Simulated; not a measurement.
What does this script print? It uses the program's Python interface.

Contents of `c3h7als.xyz`:
```text
12

C    -1.31860    0.49510   -0.03480
C     0.01450   -0.06630   -0.26160
S     0.52570   -0.22190   -2.00500
C     0.43100   -1.25620    0.61160
Al    1.45270    0.34600    1.03090
H    -1.39710    1.57770   -0.48010
H    -1.59110    0.60820    1.03780
H    -2.09030   -0.07130   -0.56000
H     0.63180    1.18850   -2.12520
H     0.90970   -2.08430    0.12960
H    -0.42010   -1.53750    1.39240
H     2.92860    0.96690    1.29850
```

`bde_c3h7als.py`:
```python
import dft as az


def energy(molecule, charge=0, unpaired=0):
    calc = (
        molecule.calculation()
        .basis(gaussian='def2-SVPD')
        .functional('hf')
    )
    if charge:
        calc = calc.charge(charge)
    if unpaired:
        calc = calc.spin('collinear', total=unpaired)
    report = calc.run().report
    if report['published_state_doubts']:
        print('  doubts:', report['published_state_doubts'])
    return report['free_energy_ev']

def without(molecule, index):
    rest = az.Crystal.molecule()
    for i, site in enumerate(molecule.cartesian_sites):
        if i != index:
            rest = rest.atom(site.symbol, site.position_ang)
    return rest

molecule = az.Crystal.molecule_from_extxyz('c3h7als.xyz')

whole = energy(molecule, 0)
hydrogen = energy(az.Crystal.molecule().atom('H', (0, 0, 0)), 0, 1)
print(f'E(molecule) = {whole:.5f} eV, E(H) = {hydrogen:.5f} eV')
for index in [7, 8, 10]:
    radical = energy(without(molecule, index), 0, 1)
    print(f'H{index}: homolysis {(radical + hydrogen - whole):.3f} eV')
    anion = energy(without(molecule, index), -1)
    print(f'H{index}: loss of a proton {(anion - whole):.3f} eV')
```

Output of `python bde_c3h7als.py`:
```text
E(molecule) = -20591.99308 eV, E(H) = -13.58606 eV
H7: homolysis 3.579 eV
H7: loss of a proton 18.387 eV
H8: homolysis 2.374 eV
H8: loss of a proton 15.380 eV
H10: homolysis 3.388 eV
H10: loss of a proton 17.469 eV
```

Total energies depend on the basis set; only differences at equal settings carry meaning. The geometry is a force-field or estimated start, not a minimum of this method, and the basis set is short of its limit. All parts are taken at fixed geometry, without zero-point energy. The expectation value of S² is noticeably off S(S+1) in at least one run, so that state is spin-contaminated. Hartree-Fock leaves correlation out, so bond, atomisation and ionisation energies come out well too low. It ran for 110 s on 1 thread of Arm Neoverse V1, with other jobs on the host, peak memory 0.75 GiB.
